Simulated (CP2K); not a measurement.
# [CuP2H6]+ ([Cu(PH3)2]+) at GFN1-xTB

What is the energy change on altering one bond length of [CuP2H6]+ ([Cu(PH3)2]+) at GFN1-xTB? 

Program for the calculation: CP2K 2026.2.

## 1. The molecule

[CuP2H6]+ has 9 atoms, charge +1, and is taken as a singlet. As SMILES, `[PH3]->[Cu+]<-[PH3]`. Geometry: a GFN2-xTB relaxation, a rough one for these elements and not checked as a minimum.

Bond lengths: Cu1–P2 2.326 Å, Cu1–P6 2.326 Å, P2–H3 1.378 Å, P2–H4 1.378 Å, P2–H5 1.378 Å, P6–H7 1.378 Å, P6–H8 1.378 Å, P6–H9 1.378 Å. Some angles: P2–Cu1–P6 179.3°, Cu1–P2–H3 119.6°, Cu1–P2–H4 119.5°, Cu1–P2–H5 120.1°, Cu1–P6–H7 119.9°, Cu1–P6–H8 119.8°, Cu1–P6–H9 119.5°, H3–P2–H4 97.5°, H3–P2–H5 97.6°, H4–P2–H5 97.6°.

## 2. A single-point energy at GFN1-xTB

run.inp reads:

```
&GLOBAL
   PROJECT run
   RUN_TYPE ENERGY
   PRINT_LEVEL MEDIUM
&END GLOBAL
&FORCE_EVAL
   METHOD QS
   &DFT
      CHARGE 1
      MULTIPLICITY 1
      &QS
         METHOD XTB
         EPS_DEFAULT 1.0E-10
         &XTB
            GFN_TYPE 1
            CHECK_ATOMIC_CHARGES F
         &END XTB
      &END QS
      &POISSON
         PERIODIC NONE
         POISSON_SOLVER ANALYTIC
      &END POISSON
      &SCF
         SCF_GUESS ATOMIC
         EPS_SCF 1.0E-06
         MAX_SCF 100
         ADDED_MOS 2
         &DIAGONALIZATION
            ALGORITHM STANDARD
         &END DIAGONALIZATION
         &MIXING
            METHOD BROYDEN_MIXING
            ALPHA 0.3
            NBUFFER 8
         &END MIXING
         &SMEAR ON
            METHOD FERMI_DIRAC
            ELECTRONIC_TEMPERATURE [K] 300
         &END SMEAR
      &END SCF
      &PRINT
         &MOMENTS
            PERIODIC F
            REFERENCE COM
            MAX_MOMENT 1
         &END MOMENTS
         &MO ON
            ENERGIES T
            OCCUPATION_NUMBERS T
            NDIGITS 6
            &EACH
               QS_SCF 0
            &END EACH
            ADD_LAST NUMERIC
         &END MO
         &HIRSHFELD OFF
         &END HIRSHFELD
      &END PRINT
   &END DFT
   &SUBSYS
      &CELL
         ABC [angstrom] 14.3 14.3 18
         PERIODIC NONE
      &END CELL
      &COORD
         Cu     0.007410     0.015660    -0.000340
         P      0.000460    -0.011520     2.325830
         H      0.786530    -0.923120     2.997450
         H     -1.177260    -0.258180     2.998330
         H      0.380270     1.109460     3.030840
         P      0.002750     0.018420    -2.325950
         H      1.154090     0.333660    -3.014320
         H     -0.852130     0.857560    -3.007200
         H     -0.302110    -1.141940    -3.004640
      &END COORD
      &TOPOLOGY
         &CENTER_COORDINATES
         &END CENTER_COORDINATES
      &END TOPOLOGY
   &END SUBSYS
&END FORCE_EVAL
```

On the command line:

```
OMP_NUM_THREADS=1 cp2k.psmp -i run.inp > run.out 2>&1
```

Log:

```text
CP2K| version string:                                       CP2K version 2026.2
[...]
 GLOBAL| Method name                                                        CP2K
[...]
 GLOBAL| Run type                                                         ENERGY
[...]
                             - Atoms:                                          9
[...]
                             - Spherical basis functions:                     39
[...]
 Number of electrons:                                                         26
[...]
     1 NoMix/Diag. 0.30E+00    0.0     0.40894817       -12.5759031165 -1.26E+01
[...]
 *** WARNING in qs_mo_occupation.F:754 :: Fermi-Dirac smearing includes ***
 *** the last MO => Add more MOs for proper smearing.                   ***
[...]
    38 Broy./Diag. 0.30E+00    0.0     0.00000026       -12.6188396686 -4.03E-06
  *** SCF run converged in    38 steps ***
[...]
  Fermi energy:                                                -0.45837092465454
[...]
 TB_DIPOLE| Moment [Debye]         -0.01657732      -0.03490704      -0.00019908
 TB_DIPOLE| Derivative [a.u.]       0.00000000       0.00000000       0.00000000
[...]
 ENERGY| Total FORCE_EVAL ( QS ) energy [hartree]            -12.618839668604672
[...]
```

It took 1.4 s on 1 thread of Intel Xeon Platinum 8488C (Sapphire Rapids), shared host; peak memory 0.19 GiB.

## 3. The distorted shape at the same level

mol.inp reads:

```
&GLOBAL
  PROJECT_NAME mol
  RUN_TYPE ENERGY
  PRINT_LEVEL MEDIUM
&END GLOBAL
&FORCE_EVAL
  METHOD Quickstep
  &DFT
    CHARGE 1
    MULTIPLICITY 1
    &QS
      METHOD XTB
      EPS_DEFAULT 1.0E-10
      &XTB
        GFN_TYPE 1
        CHECK_ATOMIC_CHARGES F
      &END XTB
    &END QS
    &POISSON
      PERIODIC NONE
      POISSON_SOLVER ANALYTIC
    &END POISSON
    &SCF
      SCF_GUESS ATOMIC
      EPS_SCF 1.0E-06
      MAX_SCF 100
      ADDED_MOS 2
      &DIAGONALIZATION
        ALGORITHM STANDARD
      &END DIAGONALIZATION
      &MIXING
        METHOD BROYDEN_MIXING
        ALPHA 0.3
        NBUFFER 8
      &END MIXING
      &SMEAR ON
        METHOD FERMI_DIRAC
        ELECTRONIC_TEMPERATURE [K] 300
      &END SMEAR
    &END SCF
    &PRINT
      &MOMENTS
        PERIODIC F
        REFERENCE COM
        MAX_MOMENT 1
      &END MOMENTS
      &MO ON
        ENERGIES T
        OCCUPATION_NUMBERS T
        NDIGITS 6
        &EACH
          QS_SCF 0
        &END EACH
        ADD_LAST NUMERIC
      &END MO
      &HIRSHFELD OFF
      &END HIRSHFELD
    &END PRINT
  &END DFT
  &SUBSYS
    &CELL
      ABC [angstrom] 14.3 14.2 18.3
      PERIODIC NONE
    &END CELL
    &COORD
      Cu     0.008105     0.018378    -0.232984
      P      0.000460    -0.011520     2.325830
      H      0.786530    -0.923120     2.997450
      H     -1.177260    -0.258180     2.998330
      H      0.380270     1.109460     3.030840
      P      0.003445     0.021138    -2.558594
      H      1.154785     0.336378    -3.246964
      H     -0.851435     0.860278    -3.239844
      H     -0.301415    -1.139222    -3.237284
    &END COORD
    &TOPOLOGY
      &CENTER_COORDINATES
      &END CENTER_COORDINATES
    &END TOPOLOGY
  &END SUBSYS
&END FORCE_EVAL
```

On the command line:

```
OMP_NUM_THREADS=1 cp2k.psmp -i mol.inp -o mol.out
```

Log:

```text
CP2K| version string:                                       CP2K version 2026.2
[...]
 GLOBAL| Method name                                                        CP2K
[...]
 GLOBAL| Run type                                                         ENERGY
[...]
                             - Atoms:                                          9
[...]
                             - Spherical basis functions:                     39
[...]
 Number of electrons:                                                         26
[...]
     1 NoMix/Diag. 0.30E+00    0.0     0.42050989       -12.5710880577 -1.26E+01
[...]
 *** WARNING in qs_mo_occupation.F:754 :: Fermi-Dirac smearing includes ***
 *** the last MO => Add more MOs for proper smearing.                   ***
[...]
 *** WARNING in qs_mo_occupation.F:754 :: Fermi-Dirac smearing includes ***
 *** the last MO => Add more MOs for proper smearing.                   ***
[...]
 *** WARNING in qs_mo_occupation.F:754 :: Fermi-Dirac smearing includes ***
 *** the last MO => Add more MOs for proper smearing.                   ***
[...]
 *** WARNING in qs_mo_occupation.F:754 :: Fermi-Dirac smearing includes ***
 *** the last MO => Add more MOs for proper smearing.                   ***
[...]
 *** WARNING in qs_mo_occupation.F:754 :: Fermi-Dirac smearing includes ***
 *** the last MO => Add more MOs for proper smearing.                   ***
[...]
 *** WARNING in qs_mo_occupation.F:754 :: Fermi-Dirac smearing includes ***
 *** the last MO => Add more MOs for proper smearing.                   ***
[...]
    91 Broy./Diag. 0.30E+00    0.0     0.00000077       -12.6100441673  3.33E-07
  *** SCF run converged in    91 steps ***
[...]
  Fermi energy:                                                -0.45335232321212
[...]
 TB_DIPOLE| Moment [Debye]         -0.01600480      -0.03288520      -0.15380231
 TB_DIPOLE| Derivative [a.u.]       0.00000000       0.00000000       0.00000000
[...]
 ENERGY| Total FORCE_EVAL ( QS ) energy [hartree]            -12.610044167267485
[...]
```

Run time: 1.4 s. Hardware: 1 thread of Intel Xeon Platinum 8488C (Sapphire Rapids), shared host; peak memory 0.19 GiB.

## 4. What came out

At GFN1-xTB:

| quantity | value |
| --- | --- |
| first shape: total energy | -12.61884 Eh |
| first shape: HOMO energy | -15.92 eV |
| first shape: LUMO energy | -11.56 eV |
| first shape: HOMO–LUMO gap | 4.36 eV |
| first shape: dispersion energy | -7.48 kJ/mol |
| distorted shape: total energy | -12.61004 Eh |
| distorted shape: HOMO energy | -15.93 eV |
| distorted shape: LUMO energy | -11.42 eV |
| distorted shape: HOMO–LUMO gap | 4.50 eV |
| distorted shape: dispersion energy | -7.26 kJ/mol |
| energy change with the Cu1–P2 bond stretched from 2.326 to 2.559 Å | 0.239 eV |

What this shows: With the Cu1–P2 bond stretched from 2.326 to 2.559 Å the energy rises by 0.24 eV (5.5 kcal/mol). The first shape isn't relaxed at this level, so the change isn't measured from a minimum. Mulliken charges (first shape) run from +0.00 on P6 to +0.23 on Cu1.
